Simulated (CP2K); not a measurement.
# CH4OSSn (SMILES C[S][Sn][OH]) at GFN1-xTB

Aim: the vertical singlet–triplet gap of CH4OSSn at GFN1-xTB, from 2 runs. The job is set up through an ASE script.

The results are computed with CP2K 2026.2.

4 further runs of the same task are left out: 4 set aside as unsound or not needed.

## (1) Starting point

CH4OSSn: 8 atoms, total charge 0, spin state singlet. As SMILES, `C[S][Sn][OH]`. The shape is that of a PBE0-D4/def2-TZVP optimisation. This is one conformer, not always the lowest.

Bond lengths: C1–S2 1.814 Å, S2–Sn3 2.440 Å, Sn3–O4 1.980 Å, C1–H5 1.091 Å, C1–H6 1.090 Å, C1–H7 1.091 Å, O4–H8 0.961 Å. Angles: C1–S2–Sn3 105.4°, S2–Sn3–O4 98.8°, S2–C1–H5 111.4°, S2–C1–H6 107.3°, S2–C1–H7 111.4°, Sn3–O4–H8 117.2°, H5–C1–H6 108.2°, H5–C1–H7 110.1°, H6–C1–H7 108.2°.

## (2) Energy and gradient at GFN1-xTB

The input, molecule.xyz:

```xyz
8

C     -0.402900     0.808400     0.611000
S     -1.528900     0.160600    -0.654800
Sn    -0.280900    -1.598800    -1.795900
O      1.412300    -1.480500    -0.775600
H     -0.123100     0.035500     1.327900
H     -0.934900     1.594200     1.147100
H      0.490200     1.245300     0.162600
H      1.460400    -0.821700    -0.078100
```

The input, calc.py:

```python
import numpy as np
from ase.io import read
from ase.calculators.cp2k import CP2K

atoms = read("molecule.xyz")
atoms.set_cell([19.0, 19.2, 19.1])
atoms.center()
template = """
&FORCE_EVAL
   METHOD QS
   &DFT
      &QS
         METHOD XTB
         EPS_DEFAULT 1.0E-10
         &XTB
            GFN_TYPE 1
            CHECK_ATOMIC_CHARGES F
         &END XTB
      &END QS
      ! no periodic images
      &POISSON
         PERIODIC NONE
         POISSON_SOLVER ANALYTIC
      &END POISSON
      ! SCF settings
      &SCF
         SCF_GUESS ATOMIC
         EPS_SCF 1.0E-07
         MAX_SCF 100
         ADDED_MOS 4
         &DIAGONALIZATION
            ALGORITHM STANDARD
         &END DIAGONALIZATION
         &MIXING
            METHOD BROYDEN_MIXING
            ALPHA 0.4
            NBUFFER 8
         &END MIXING
      &END SCF
      ! extra output
      &PRINT
         &MOMENTS
            PERIODIC F
            REFERENCE COM
            MAX_MOMENT 1
         &END MOMENTS
         &MO ON
            ENERGIES T
            OCCUPATION_NUMBERS T
            NDIGITS 6
            &EACH
               QS_SCF 0
            &END EACH
            ADD_LAST NUMERIC
         &END MO
         &HIRSHFELD OFF
         &END HIRSHFELD
      &END PRINT
   &END DFT
   ! structure
   &SUBSYS
   &END SUBSYS
&END FORCE_EVAL
"""
calc = CP2K(command="cp2k.psmp -s", label="molecule", inp=template, basis_set=None, basis_set_file=None, potential_file=None, pseudo_potential=None, xc=None, cutoff=None, max_scf=None, charge=None, uks=False,
            force_eval_method=None, print_level="LOW", poisson_solver=None, stress_tensor=False)
atoms.calc = calc
e = atoms.get_potential_energy()
f = atoms.get_forces()
print(f"energy = {e:.6f} eV")
print("forces (eV/angstrom):")
for s, v in zip(atoms.get_chemical_symbols(), f):
    print(f"{s:2s} {v[0]:10.5f} {v[1]:10.5f} {v[2]:10.5f}")
```

Launch:

```
OMP_NUM_THREADS=1 python calc.py
```

The program printed:

```text
energy = -413.840963 eV
forces (eV/angstrom):
C    -0.03523    0.11750    0.10513
S     0.12784   -0.07795   -0.01184
Sn   -0.53053   -0.18934   -0.47543
O    -0.02035    0.66811    0.67026
H     0.02821    0.04510   -0.08800
H    -0.01385   -0.03349   -0.04318
H    -0.03865   -0.08678    0.03811
H     0.48256   -0.44314   -0.19505
```

molecule.out, cut to the lines that bear on the results:

```text
CP2K| version string:                                       CP2K version 2026.2
[...]
 GLOBAL| Method name                                                        CP2K
[...]
 GLOBAL| Run type                                                   ENERGY_FORCE
[...]
 *** WARNING in qs_kind_types.F:2330 :: Information provided in the input ***
 *** file regarding BASIS for KIND <C> will be ignored!                   ***
 *** WARNING in qs_kind_types.F:2330 :: Information provided in the input ***
 *** file regarding BASIS for KIND <S> will be ignored!                   ***
 *** WARNING in qs_kind_types.F:2330 :: Information provided in the input ***
 *** file regarding BASIS for KIND <Sn> will be ignored!                  ***
 *** WARNING in qs_kind_types.F:2330 :: Information provided in the input ***
 *** file regarding BASIS for KIND <O> will be ignored!                   ***
 *** WARNING in qs_kind_types.F:2330 :: Information provided in the input ***
 *** file regarding BASIS for KIND <H> will be ignored!                   ***
[...]
                             - Atoms:                                          8
[...]
                             - Spherical basis functions:                     34
[...]
 Number of electrons:                                                         24
[...]
     1 NoMix/Diag. 0.40E+00    0.0     0.80880809       -15.0503281212 -1.51E+01
[...]
    44 Broy./Diag. 0.40E+00    0.0     0.00000004       -15.2083762431  4.01E-08
  *** SCF run converged in    44 steps ***
[...]
 TB_DIPOLE| Moment [Debye]         -1.02837470      -0.34566839      -0.90382599
 TB_DIPOLE| Derivative [a.u.]       0.00000000       0.00000000       0.00000000
[...]
 ENERGY| Total FORCE_EVAL ( QS ) energy [hartree]            -15.208376202702617
[...]
```

It took 2.3 s on 1 thread of Intel Xeon Platinum 8488C (Sapphire Rapids), shared host; peak memory 0.19 GiB.

## (3) The triplet

molecule.xyz is that of step 2.

The input, run.py:

```python
import numpy as np
from ase.io import read
from ase.calculators.cp2k import CP2K

atoms = read("molecule.xyz")
atoms.set_cell([19.0, 19.2, 19.1])
atoms.center()
template = """
&FORCE_EVAL
   METHOD QS
   &DFT
      MULTIPLICITY 3
      UNRESTRICTED_KOHN_SHAM T
      &QS
         METHOD XTB
         EPS_DEFAULT 1.0E-10
         &XTB
            GFN_TYPE 1
            CHECK_ATOMIC_CHARGES F
         &END XTB
      &END QS
      &POISSON
         PERIODIC NONE
         POISSON_SOLVER ANALYTIC
      &END POISSON
      ! SCF settings
      &SCF
         SCF_GUESS ATOMIC
         EPS_SCF 1.0E-07
         MAX_SCF 50
         &OT
            MINIMIZER DIIS
            PRECONDITIONER FULL_ALL
         &END OT
         &OUTER_SCF
            EPS_SCF 1.0E-07
            MAX_SCF 8
         &END OUTER_SCF
      &END SCF
      &PRINT
         &MOMENTS
            PERIODIC F
            REFERENCE COM
            MAX_MOMENT 1
         &END MOMENTS
         &MO_CUBES
            NLUMO 1
            NHOMO -1
            WRITE_CUBE F
         &END MO_CUBES
         &HIRSHFELD OFF
         &END HIRSHFELD
      &END PRINT
   &END DFT
   &SUBSYS
   &END SUBSYS
&END FORCE_EVAL
"""
calculator = CP2K(command="cp2k.psmp -s", label="calc", inp=template, basis_set=None, basis_set_file=None, potential_file=None, pseudo_potential=None, xc=None, cutoff=None, max_scf=None, charge=None, uks=False,
            force_eval_method=None, print_level="LOW", poisson_solver=None, stress_tensor=False)
atoms.calc = calculator
print("E / eV:", round(atoms.get_potential_energy(), 6))
forces = atoms.get_forces()
print(np.array2string(forces, precision=5, suppress_small=True))
print("largest force / (eV/A): %.4f" % np.linalg.norm(forces, axis=1).max())
```

Launch:

```
OMP_NUM_THREADS=1 python run.py
```

The program printed:

```text
E / eV: -409.321336
[[-0.15788 -0.32515 -0.41969]
 [-0.42582  1.32674  1.13136]
 [-0.44273 -1.00417 -1.25842]
 [ 1.04931  0.53971  1.10574]
 [-0.05535  0.02598 -0.09354]
 [-0.11989 -0.02822 -0.09101]
 [-0.09498 -0.05651 -0.01399]
 [ 0.24734 -0.47838 -0.36045]]
largest force / (eV/A): 1.7949
```

calc.out, cut to the lines that bear on the results:

```text
CP2K| version string:                                       CP2K version 2026.2
[...]
 GLOBAL| Method name                                                        CP2K
[...]
 GLOBAL| Run type                                                   ENERGY_FORCE
[...]
 *** WARNING in qs_kind_types.F:2330 :: Information provided in the input ***
 *** file regarding BASIS for KIND <C> will be ignored!                   ***
 *** WARNING in qs_kind_types.F:2330 :: Information provided in the input ***
 *** file regarding BASIS for KIND <S> will be ignored!                   ***
 *** WARNING in qs_kind_types.F:2330 :: Information provided in the input ***
 *** file regarding BASIS for KIND <Sn> will be ignored!                  ***
 *** WARNING in qs_kind_types.F:2330 :: Information provided in the input ***
 *** file regarding BASIS for KIND <O> will be ignored!                   ***
 *** WARNING in qs_kind_types.F:2330 :: Information provided in the input ***
 *** file regarding BASIS for KIND <H> will be ignored!                   ***
[...]
                             - Atoms:                                          8
[...]
                             - Spherical basis functions:                     34
[...]
 Number of electrons:                                                         13
[...]
     1 OT DIIS     0.15E+00    0.0     0.04377752       -14.8992025579 -1.49E+01
[...]
    24 OT DIIS     0.15E+00    0.0     0.00000008       -15.0422829536 -5.93E-11
  *** SCF run converged in    24 steps ***
[...]
 TB_DIPOLE| Moment [Debye]         -2.17466421       2.35698219       1.26354176
 TB_DIPOLE| Derivative [a.u.]       0.00000000       0.00000000       0.00000000
[...]
 ENERGY| Total FORCE_EVAL ( QS ) energy [hartree]            -15.042282953648618
[...]
```

Run time: 4.5 s. Hardware: 1 thread of Intel Xeon Platinum 8488C (Sapphire Rapids), shared host; peak memory 0.2 GiB.

## (4) Summary of results

At GFN1-xTB:

| quantity | value |
| --- | --- |
| singlet: total energy | -15.20838 Eh |
| singlet: dipole moment (from atomic charges alone) | 1.41 D |
| singlet: HOMO energy | -10.68 eV |
| singlet: LUMO energy | -7.15 eV |
| singlet: HOMO–LUMO gap | 3.52 eV |
| singlet: dispersion energy | -7.87 kJ/mol |
| triplet: total energy | -15.04228 Eh |
| triplet: dipole moment (from atomic charges alone) | 3.45 D |
| triplet: HOMO energy (highest over α and β) | -6.49 eV |
| triplet: dispersion energy | -7.87 kJ/mol |
| vertical energy of the triplet above the singlet | 4.520 eV |

In words: The method runs without spin polarisation, so open shells lack the exchange term that lowers high spin: such gaps come out too high and can have the wrong sign. At this shape the triplet lies 4.52 eV (104 kcal/mol) above the singlet. The dipole (singlet) comes from point charges on the atoms alone, without atomic dipoles, so it is partial. The dipole (triplet) comes from point charges on the atoms alone, without atomic dipoles, so it is partial.
